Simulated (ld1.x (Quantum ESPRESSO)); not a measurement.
**Arsenic: generating and testing a TM potential**

Task: generate the file, and judge it by its errors in other configurations, its logarithmic derivatives, its ghosts and its cutoff.

Program: ld1.x (Quantum ESPRESSO) 7.5. Reference atom: PBE, scalar-relativistic, spherical and spin-unpolarised. All values are calculated.

**1. The atom and the settings**

Typed settings, in words:

```json
{"element": "arsenic (As, Z = 33)", "type": "norm-conserving Troullier–Martins (Kleinman–Bylander form)", "frozen core": "[Ne]", "valence charge": "23", "reference configuration": "3s2 3p6 3d10 4s2 4p3", "partial waves": "3s (bound): rc 0.95 bohr; 3p (bound): rc 0.55 bohr; 3d (bound): rc 0.85 bohr", "occupied shells without a wave": "4p, 4s", "local potential": "all-electron potential smoothed inside 0.55 bohr (lloc = -2)", "core correction": "a·sin(br)/r model core, default radius (core density twice the valence density)"}
```

The nodes and maxima of the atom's own shells, from an earlier all-electron run, set the scale for the radii.

All-electron outer shells of the reference configuration (PBE, scalar-relativistic, ld1.x):

```json
{"shell": "2s", "level (eV)": "-1486.76", "outermost node (bohr)": "0.06", "outermost maximum (bohr)": "0.17"}
{"shell": "2p", "level (eV)": "-1303.65", "outermost node (bohr)": "–", "outermost maximum (bohr)": "0.14"}
{"shell": "3s", "level (eV)": "-190.31", "outermost node (bohr)": "0.25", "outermost maximum (bohr)": "0.52"}
{"shell": "3p", "level (eV)": "-133.68", "outermost node (bohr)": "0.22", "outermost maximum (bohr)": "0.52"}
{"shell": "3d", "level (eV)": "-40.65", "outermost node (bohr)": "–", "outermost maximum (bohr)": "0.47"}
{"shell": "4s", "level (eV)": "-14.49", "outermost node (bohr)": "0.73", "outermost maximum (bohr)": "1.61"}
{"shell": "4p", "level (eV)": "-5.19", "outermost node (bohr)": "0.78", "outermost maximum (bohr)": "2.00"}
```

**2. Generation**

File As.in:

```
 &input
   title='As', zed=33., rel=1, dft='PBE', iswitch=3,
   config='[Ar] 3d10 4s2 4p3',
   nld=3, rlderiv=1.05, eminld=-16.0, emaxld=5.0, deld=0.04
 /
 &inputp
   pseudotype=2, tm=.true., lloc=-2, rcloc=0.55,
   nlcc=.true.,
   file_pseudopw='As.UPF', file_wfcaegen='ae.wfc', file_wfcncgen='nc.wfc', file_beta='beta', file_chi='chi'
 /
3
3S  1  0   2.00   0.00  0.95  0.95  0.0
3P  2  1   6.00   0.00  0.55  0.55  0.0
3D  3  2  10.00   0.00  0.85  0.85  0.0
 &test
   configts(1)='3s2 3p6 3d10 4s2 4p3'
 /
```

The run is started by

```
ld1.x < As.in > As.out
```

The output, As.out (without the banner and most projector matrices):

```text
     Program LD1 v.7.5
     --------------------------- All-electron run ----------------------------

     As
     scalar relativistic calculation

     atomic number is 33.00
     dft =PBE   lsd =0 sic =0 latt =0  beta=0.20 tr2=1.0E-14
     Exchange-correlation= PBE
                           (   1   4   3   4   0   0   0)
     mesh =1209 r(mesh) =  99.83237 a.u. xmin = -7.00 dx = 0.01250
     1 Ry =  13.60569312 eV, c = 137.03599908

     n l     nl                  e(Ry)          e(Ha)          e(eV)
     1 0     1S 1( 2.00)      -861.3695      -430.6848    -11719.5295
     2 0     2S 1( 2.00)      -109.2749       -54.6374     -1486.7602
     2 1     2P 1( 6.00)       -95.8167       -47.9084     -1303.6530
     3 0     3S 1( 2.00)       -13.9872        -6.9936      -190.3057
     3 1     3P 1( 6.00)        -9.8251        -4.9126      -133.6776
     3 2     3D 1(10.00)        -2.9874        -1.4937       -40.6457
     4 0     4S 1( 2.00)        -1.0653        -0.5326       -14.4939
     4 1     4P 1( 3.00)        -0.3818        -0.1909        -5.1949

     final scf error:  5.2E-15 reached in  40 iterations

     Etot =   -4521.616832 Ry,   -2260.808416 Ha,  -61519.731037 eV

     Ekin =    4608.673546 Ry,    2304.336773 Ha,   62704.197967 eV
     Encl =  -10898.739009 Ry,   -5449.369505 Ha, -148284.898385 eV
     Eh   =    1935.664236 Ry,     967.832118 Ha,   26336.053587 eV
     Exc  =    -167.215605 Ry,     -83.607802 Ha,   -2275.084206 eV

     normalization and overlap integrals

     s(1S/1S) =  1.000000  <r> =   0.0455  <r2> =    0.0028  r(max) =   0.0296
     s(2S/2S) =  1.000000  <r> =   0.2028  <r2> =    0.0485  r(max) =   0.1701
     s(2P/2P) =  1.000000  <r> =   0.1772  <r2> =    0.0385  r(max) =   0.1358
     s(3S/3S) =  1.000000  <r> =   0.5983  <r2> =    0.4125  r(max) =   0.5239
     s(3P/3P) =  1.000000  <r> =   0.6172  <r2> =    0.4477  r(max) =   0.5239
     s(3D/3D) =  1.000000  <r> =   0.6783  <r2> =    0.5823  r(max) =   0.4740
     s(4S/4S) =  1.000000  <r> =   1.9394  <r2> =    4.3371  r(max) =   1.6136
     s(4P/4P) =  1.000000  <r> =   2.5548  <r2> =    7.7624  r(max) =   1.9957

     ------------------------ End of All-electron run ------------------------

     --------------------- Generating NC pseudopotential ---------------------

      Generating local potential from pseudized AE potential:
      Matching radius rcloc =   0.5500
      Enforcing V''(0)=0 (lloc=-2)

      Local pseudo, rcloc= 0.551 Estimated cut-off energy=   100.82 Ry

      Computing core charge for nlcc:

       r > 0.27 : true rho core
       r < 0.27 : rho core = a sin(br)/r    a= 122.47  b=   9.65

      Integrated core pseudo-charge :   9.77

      Wfc   3S  rcut= 0.955  Using Troullier-Martins method

      Wfc   3P  rcut= 0.551  Using Troullier-Martins method

      Wfc   3D  rcut= 0.842  Using Troullier-Martins method

     ------------------- End of pseudopotential generation -------------------

     [... the all-electron block is printed once more ...]


     Computing logarithmic derivative in   1.04840
     Computing logarithmic derivative in   1.04840
     Computing the partial wave expansion
     R is outside the sphere for l=    0 j= 0.00
     R is outside the sphere for l=    1 j= 0.00
     R is outside the sphere for l=    2 j= 0.00

     ---------------------- Testing the pseudopotential ----------------------

     As
     scalar relativistic calculation

     atomic number is 33.00   valence charge is 23.00
     dft =PBE   lsd =0 sic =0 latt =0  beta=0.20 tr2=1.0E-14
     mesh =1209 r(mesh) =  99.83237 xmin = -7.00 dx = 0.01250

     n l     nl             e AE (Ry)        e PS (Ry)    De AE-PS (Ry)
     1 0     3S   1( 2.00)      -13.98721      -13.98720       -0.00001
     2 1     3P   1( 6.00)       -9.82512       -9.82559        0.00047
     3 2     3D   1(10.00)       -2.98741       -2.98746        0.00006
     2 0     4S   1( 2.00)       -1.06528       -1.17176        0.10648  !
     3 1     4P   1( 3.00)       -0.38182       -0.38436        0.00254

     eps = 3.9E-15  iter = 15

     Etot =   -4521.616832 Ry,   -2260.808416 Ha,  -61519.731037 eV
     Etotps =  -694.465969 Ry,    -347.232984 Ha,   -9448.690852 eV

     Ekin =     407.695226 Ry,     203.847613 Ha,    5546.976138 eV
     Encl =   -1555.045162 Ry,    -777.522581 Ha,  -21157.467272 eV
     Ehrt =     560.524377 Ry,     280.262189 Ha,    7626.322666 eV
     Ecxc =     -87.777460 Ry,     -43.888730 Ha,   -1194.273185 eV
     (Ecc =     -28.173126 Ry,     -14.086563 Ha,    -383.314909 eV)
     Epseu=     -19.862950 Ry,      -9.931475 Ha,    -270.249199 eV

     ---------------------- End of pseudopotential test ----------------------
```

Run time: 2.1 s. Hardware: 1 thread of Neoverse-V2, shared host. (Generation and the later configuration tests together.)

Partial waves on a coarse radial grid (AE all-electron, PS pseudo):

```csv
r (bohr),3d AE,3d PS,3s AE,3s PS
0.047,0.0332,0.0071,0.1997,0.1662
0.095,0.1710,0.0553,-0.5446,0.3339
0.142,0.3729,0.1691,-0.7813,0.4940
0.190,0.5939,0.3563,-0.5530,0.6513
0.237,0.7900,0.5873,-0.1095,0.7970
0.285,0.9520,0.8326,0.3790,0.9348
0.332,1.0690,1.0414,0.7927,1.0559
0.380,1.1478,1.1935,1.1090,1.1617
0.427,1.1898,1.2731,1.3105,1.2437
0.475,1.2033,1.2919,1.4190,1.3014
0.522,1.1942,1.2666,1.4494,1.3289
0.570,1.1679,1.2157,1.4234,1.3254
0.617,1.1302,1.1559,1.3595,1.2918
0.665,1.0835,1.0940,1.2695,1.2300
0.712,1.0327,1.0356,1.1678,1.1483
0.760,0.9779,0.9782,1.0584,1.0508
0.807,0.9230,0.9230,0.9512,0.9491
0.855,0.8669,0.8669,0.8456,0.8452
0.902,0.8129,0.8129,0.7483,0.7483
0.950,0.7594,0.7594,0.6565,0.6565
0.997,0.7090,0.7090,0.5747,0.5747
1.045,0.6597,0.6597,0.4994,0.4994
1.092,0.6140,0.6140,0.4337,0.4337
1.140,0.5698,0.5698,0.3743,0.3743
1.187,0.5291,0.5291,0.3232,0.3232
1.235,0.4901,0.4901,0.2775,0.2775
```

**3. Transferability test**

File As.test.in:

```
 &input
   title='As', zed=33., rel=1, dft='PBE', iswitch=2,
   config='[Ar] 3d10 4s2 4p3'
 /
 &test
   file_pseudo='As.UPF', nconf=8,
   configts(1)='3s2 3p6 3d10 4s2 4p3',
   configts(2)='3s2 3p6 3d10 4s2 4p2',
   configts(3)='3s2 3p6 3d10 4s2 4p1',
   configts(4)='3s2 3p6 3d10 4s2 4p0',
   configts(5)='3s2 3p6 3d9 4s2 4p4',
   configts(6)='3s2 3p6 3d10 4s1 4p3',
   configts(7)='3s2 3p5 3d10 4s2 4p3',
   configts(8)='3s2 3p6 3d10 4s0 4p5'
 /
```

The run is started by

```
ld1.x < As.test.in > As.test.out
```

As.test.out, the pseudopotential blocks:

```text
     ---------------------- Testing the pseudopotential ----------------------

     As
     scalar relativistic calculation

     atomic number is 33.00   valence charge is 23.00
     dft =PBE   lsd =0 sic =0 latt =0  beta=0.20 tr2=1.0E-14
     mesh =1209 r(mesh) =  99.83237 xmin = -7.00 dx = 0.01250

     n l     nl             e AE (Ry)        e PS (Ry)    De AE-PS (Ry)
     1 0     3S   1( 2.00)      -13.98721      -13.98720       -0.00001
     2 1     3P   1( 6.00)       -9.82512       -9.82559        0.00047
     3 2     3D   1(10.00)       -2.98741       -2.98746        0.00006
     2 0     4S   1( 2.00)       -1.06528       -1.17176        0.10648  !
     3 1     4P   1( 3.00)       -0.38182       -0.38436        0.00254

     eps = 3.6E-15  iter = 15

     Etot =   -4521.616832 Ry,   -2260.808416 Ha,  -61519.731037 eV
     Etotps =  -694.465968 Ry,    -347.232984 Ha,   -9448.690852 eV

     Ekin =     407.695226 Ry,     203.847613 Ha,    5546.976138 eV
     Encl =   -1555.045162 Ry,    -777.522581 Ha,  -21157.467271 eV
     Ehrt =     560.524377 Ry,     280.262189 Ha,    7626.322665 eV
     Ecxc =     -87.777460 Ry,     -43.888730 Ha,   -1194.273185 eV
     (Ecc =     -28.173126 Ry,     -14.086563 Ha,    -383.314909 eV)
     Epseu=     -19.862950 Ry,      -9.931475 Ha,    -270.249199 eV

     ---------------------- End of pseudopotential test ----------------------

     ---------------------- Testing the pseudopotential ----------------------

     As
     [...]
     n l     nl             e AE (Ry)        e PS (Ry)    De AE-PS (Ry)
     1 0     3S   1( 2.00)      -14.70548      -14.71905        0.01357  !
     2 1     3P   1( 6.00)      -10.54334      -10.55766        0.01432  !
     3 2     3D   1(10.00)       -3.70427       -3.71827        0.01400  !
     2 0     4S   1( 2.00)       -1.71657       -1.85041        0.13384  !
     3 1     4P   1( 2.00)       -0.98044       -1.00589        0.02545  !

     eps = 7.3E-15  iter = 19

     Etot =   -4520.944389 Ry,   -2260.472195 Ha,  -61510.581986 eV
     Etotps =  -693.780020 Ry,    -346.890010 Ha,   -9439.358047 eV
     dEtot_ae =       0.672443 Ry
     dEtot_ps =       0.685948 Ry,   Delta E=      -0.013506 Ry

     [...]
     ---------------------- End of pseudopotential test ----------------------

     ---------------------- Testing the pseudopotential ----------------------

     As
     [...]
     n l     nl             e AE (Ry)        e PS (Ry)    De AE-PS (Ry)
     1 0     3S   1( 2.00)      -15.55695      -15.58228        0.02532  !
     2 1     3P   1( 6.00)      -11.39456      -11.42090        0.02634  !
     3 2     3D   1(10.00)       -4.55237       -4.57886        0.02648  !
     2 0     4S   1( 2.00)       -2.45831       -2.62842        0.17011  !
     3 1     4P   1( 1.00)       -1.66610       -1.72167        0.05557  !

     eps = 4.9E-16  iter = 14

     Etot =   -4519.627442 Ry,   -2259.813721 Ha,  -61492.664003 eV
     Etotps =  -692.422995 Ry,    -346.211497 Ha,   -9420.894776 eV
     dEtot_ae =       1.989390 Ry
     dEtot_ps =       2.042974 Ry,   Delta E=      -0.053584 Ry

     [...]
     ---------------------- End of pseudopotential test ----------------------

     ---------------------- Testing the pseudopotential ----------------------

     As
     [...]
     n l     nl             e AE (Ry)        e PS (Ry)    De AE-PS (Ry)
     1 0     3S   1( 2.00)      -16.51665      -16.55082        0.03417  !
     2 1     3P   1( 6.00)      -12.35369      -12.38909        0.03540  !
     3 2     3D   1(10.00)       -5.50623       -5.54285        0.03662  !
     2 0     4S   1( 2.00)       -3.26556       -3.48178        0.21622  !
     3 1     4P   1( 0.00)       -2.41608       -2.51022        0.09414  !

     eps = 9.7E-15  iter = 15

     Etot =   -4517.591313 Ry,   -2258.795657 Ha,  -61464.961066 eV
     Etotps =  -690.312471 Ry,    -345.156235 Ha,   -9392.179634 eV
     dEtot_ae =       4.025519 Ry
     dEtot_ps =       4.153498 Ry,   Delta E=      -0.127979 Ry

     [...]
     ---------------------- End of pseudopotential test ----------------------

     ---------------------- Testing the pseudopotential ----------------------

     As
     [...]
     n l     nl             e AE (Ry)        e PS (Ry)    De AE-PS (Ry)
     1 0     3S   1( 2.00)      -14.82453      -14.81500       -0.00953  !
     2 1     3P   1( 6.00)      -10.64470      -10.63100       -0.01370  !
     3 2     3D   1( 9.00)       -3.77219       -3.75090       -0.02129  !
     2 0     4S   1( 2.00)       -1.23125       -1.36682        0.13556  !
     3 1     4P   1( 4.00)       -0.47511       -0.47235       -0.00276

     eps = 6.3E-15  iter = 16

     Etot =   -4518.669653 Ry,   -2259.334826 Ha,  -61479.632622 eV
     Etotps =  -691.527672 Ry,    -345.763836 Ha,   -9408.713289 eV
     dEtot_ae =       2.947179 Ry
     dEtot_ps =       2.938297 Ry,   Delta E=       0.008883 Ry

     [...]
     ---------------------- End of pseudopotential test ----------------------

     ---------------------- Testing the pseudopotential ----------------------

     As
     [...]
     n l     nl             e AE (Ry)        e PS (Ry)    De AE-PS (Ry)
     1 0     3S   1( 2.00)      -14.83143      -14.88912        0.05770  !
     2 1     3P   1( 6.00)      -10.66872      -10.72278        0.05406  !
     3 2     3D   1(10.00)       -3.82638       -3.87897        0.05259  !
     2 0     4S   1( 1.00)       -1.78309       -1.93582        0.15273  !
     3 1     4P   1( 3.00)       -1.03360       -1.06455        0.03094  !

     eps = 4.7E-15  iter = 15

     Etot =   -4520.201533 Ry,   -2260.100767 Ha,  -61500.474919 eV
     Etotps =  -692.922053 Ry,    -346.461026 Ha,   -9427.684807 eV
     dEtot_ae =       1.415299 Ry
     dEtot_ps =       1.543916 Ry,   Delta E=      -0.128617 Ry

     [...]
     ---------------------- End of pseudopotential test ----------------------

     ---------------------- Testing the pseudopotential ----------------------

     As
     [...]
     n l     nl             e AE (Ry)        e PS (Ry)    De AE-PS (Ry)
     1 0     3S   1( 2.00)      -15.62858      -15.62292       -0.00565  !
     2 1     3P   1( 5.00)      -11.45007      -11.43960       -0.01047  !
     3 2     3D   1(10.00)       -4.56074       -4.55584       -0.00490
     2 0     4S   1( 2.00)       -1.92696       -2.08632        0.15936  !
     3 1     4P   1( 3.00)       -1.12048       -1.13383        0.01336  !

     eps = 4.1E-15  iter = 19

     Etot =   -4511.003008 Ry,   -2255.501504 Ha,  -61375.322601 eV
     Etotps =  -683.851347 Ry,    -341.925673 Ha,   -9304.271567 eV
     dEtot_ae =      10.613824 Ry
     dEtot_ps =      10.614622 Ry,   Delta E=      -0.000797 Ry

     [...]
     ---------------------- End of pseudopotential test ----------------------

     ---------------------- Testing the pseudopotential ----------------------

     As
     [...]
     n l     nl             e AE (Ry)        e PS (Ry)    De AE-PS (Ry)
     1 0     3S   1( 2.00)      -14.23089      -14.31328        0.08239  !
     2 1     3P   1( 6.00)      -10.06773      -10.14182        0.07409  !
     3 2     3D   1(10.00)       -3.22368       -3.29509        0.07141  !
     2 0     4S   1( 0.00)       -1.18898       -1.32914        0.14016  !
     3 1     4P   1( 5.00)       -0.47285       -0.48269        0.00984  !

     eps = 1.8E-15  iter = 14

     Etot =   -4520.216237 Ry,   -2260.108119 Ha,  -61500.674977 eV
     Etotps =  -692.831068 Ry,    -346.415534 Ha,   -9426.446897 eV
     dEtot_ae =       1.400595 Ry
     dEtot_ps =       1.634901 Ry,   Delta E=      -0.234306 Ry

     [...]
     ---------------------- End of pseudopotential test ----------------------
```

The tests as a table, with energies relative to 3s2 3p6 3d10 4s2 4p3. The frozen-core shift comes from a second all-electron run, not shown, with the core orbitals held at their reference shape; it is that run's ΔE less the relaxed one.

```csv
valence configuration,charge,ΔE all-electron (eV),error AE − PS (meV),frozen-core shift (meV)
3s2 3p6 3d10 4s2 4p2,+1,9.149,-184,+0.6
3s2 3p6 3d10 4s2 4p1,+2,27.067,-729,+2.0
3s2 3p6 3d10 4s2 4p0,+3,54.770,-1741,+4.3
3s2 3p6 3d9 4s2 4p4,0,40.098,+121,-11
3s2 3p6 3d10 4s1 4p3,+1,19.256,-1750,+1.0
3s2 3p5 3d10 4s2 4p3,+1,144.408,-11,+34
3s2 3p6 3d10 4s0 4p5,0,19.056,-3188,+0.9
```

**4. Scattering by logarithmic derivatives**

Taken from the files of the generation run. The phase is arctan(r·u′/u) with u = r·R, unwrapped, with energies in Ry. A pole is an energy at which the radial function vanishes at the test radius. The pseudo phase is shifted by a multiple of π to meet the all-electron one at the reference energy. Levels narrower than the energy grid can be missing from the poles. The last column is the largest difference on the grid between −1 and +1 Ry.

```tsv
channel	radius (bohr)	reference (Ry)	poles AE	poles PS	window around the reference with phases within 0.05 rad (Ry)	largest difference near zero (rad)
s	1.05	-13.99	-12.24	-12.26	below -1.7	0.131
p	1.05	-9.83	-7.79	-7.79	the whole range	0.004
d	1.05	-2.99	-0.69	-0.67	the whole range	0.003
```

Phases (rad) along the scan:

```
E (Ry)    s AE    s PS    p AE    p PS
-16.00   0.632   0.624   1.208   1.208
-15.04  -0.425  -0.431   1.164   1.164
-14.08  -1.222  -1.222   1.097   1.097
-13.12  -1.469  -1.470   0.979   0.978
-12.16  -1.578  -1.579   0.715   0.713
-11.20  -1.640  -1.643  -0.034  -0.037
-10.24  -1.683  -1.687  -0.997  -0.998
 -9.28  -1.716  -1.721  -1.368  -1.368
 -8.32  -1.743  -1.750  -1.520  -1.520
 -7.36  -1.768  -1.777  -1.603  -1.603
 -6.40  -1.791  -1.803  -1.658  -1.658
 -5.44  -1.814  -1.830  -1.698  -1.699
 -4.48  -1.838  -1.859  -1.732  -1.733
 -3.52  -1.864  -1.891  -1.762  -1.762
 -2.56  -1.892  -1.929  -1.789  -1.791
 -1.60  -1.923  -1.974  -1.817  -1.819
 -0.64  -1.960  -2.033  -1.846  -1.848
  0.32  -2.003  -2.110  -1.877  -1.880
  1.28  -2.056  -2.219  -1.911  -1.915
  2.24  -2.123  -2.382  -1.951  -1.957
  3.20  -2.208  -2.639  -1.999  -2.007
  4.16  -2.322  -3.033  -2.057  -2.068
```

**5. Cutoff and ghost test in a Bessel basis**

A separate test, outside the generator: the pseudo-atom's Hamiltonian at the reference potential is diagonalised in spherical Bessel functions j_l(qr) that vanish at 20 bohr, with q² up to the cutoff.

All-electron valence levels (Ry): 3s -13.9872, 4s -1.0653, 3p -9.8251, 4p -0.3818, 3d -2.9874. The lowest levels of each channel (Ry) by cutoff; the last column sums, over occupied levels, occupation times the distance from the level at 400 Ry. A positive value at high cutoff is not a bound level.

```csv
cutoff (Ry),s #1,s #2,p #1,p #2,d #1,f #1,Σ f·Δε (mRy)
8,-9.9915,-0.5300,-2.0566,-0.0202,0.0585,0.1127,87431.2
25,-13.7183,-1.0498,-6.2791,-0.1722,0.0486,0.1127,53048.2
50,-13.9007,-1.1576,-8.9938,-0.3185,-0.1573,0.1127,33682.1
100,-13.9804,-1.1623,-9.7900,-0.3821,-1.1081,0.1127,19036.7
180,-13.9859,-1.1708,-9.8070,-0.3836,-2.6460,0.1127,3524.1
400,-13.9872,-1.1718,-9.8249,-0.3843,-2.9870,0.1127,0.0
```

The sum stays within 10 mRy only somewhere over 300 Ry and within 1 mRy only somewhere over 300 Ry. The sum leaves out empty levels, which can need more. Ghost test: no level below the all-electron spectrum of its channel (s, p, d, f tested).

**6. Results**

| quantity | value |
| --- | --- |
| cutoffs for 10 and 1 mRy, occupied levels | over 300 Ry and over 300 Ry |
| bound ghosts | none found |
| largest miss of a reference level | 1449 meV (4s) |
| largest test error (AE − PS) | -3188 meV, for 3s2 3p6 3d10 4s0 4p5 |
| largest phase difference near zero energy, channels read | 0.131 rad |

**Reading.** Already in the reference configuration the 4s level is off by 1449 meV; it has no partial wave or projector of its own. The worst unpolarised test, 3s2 3p6 3d10 4s0 4p5, is off by 3188 meV on 19.1 eV; by total energies transferability rates as poor. Freezing the core alone would shift it much less, so the error comes from the pseudisation. The potential is very hard: the looser tolerance needs over 300 Ry. The slowest occupied level is 3d: taken alone it needs over 300 Ry to come within 1 mRy, against 300 Ry for 3p. The Bessel-basis test finds no level below the valence levels. Of the channels read, s scatters worst near zero energy, by up to 0.13 rad. These are tests on the free atom; a crystal test is still owed.
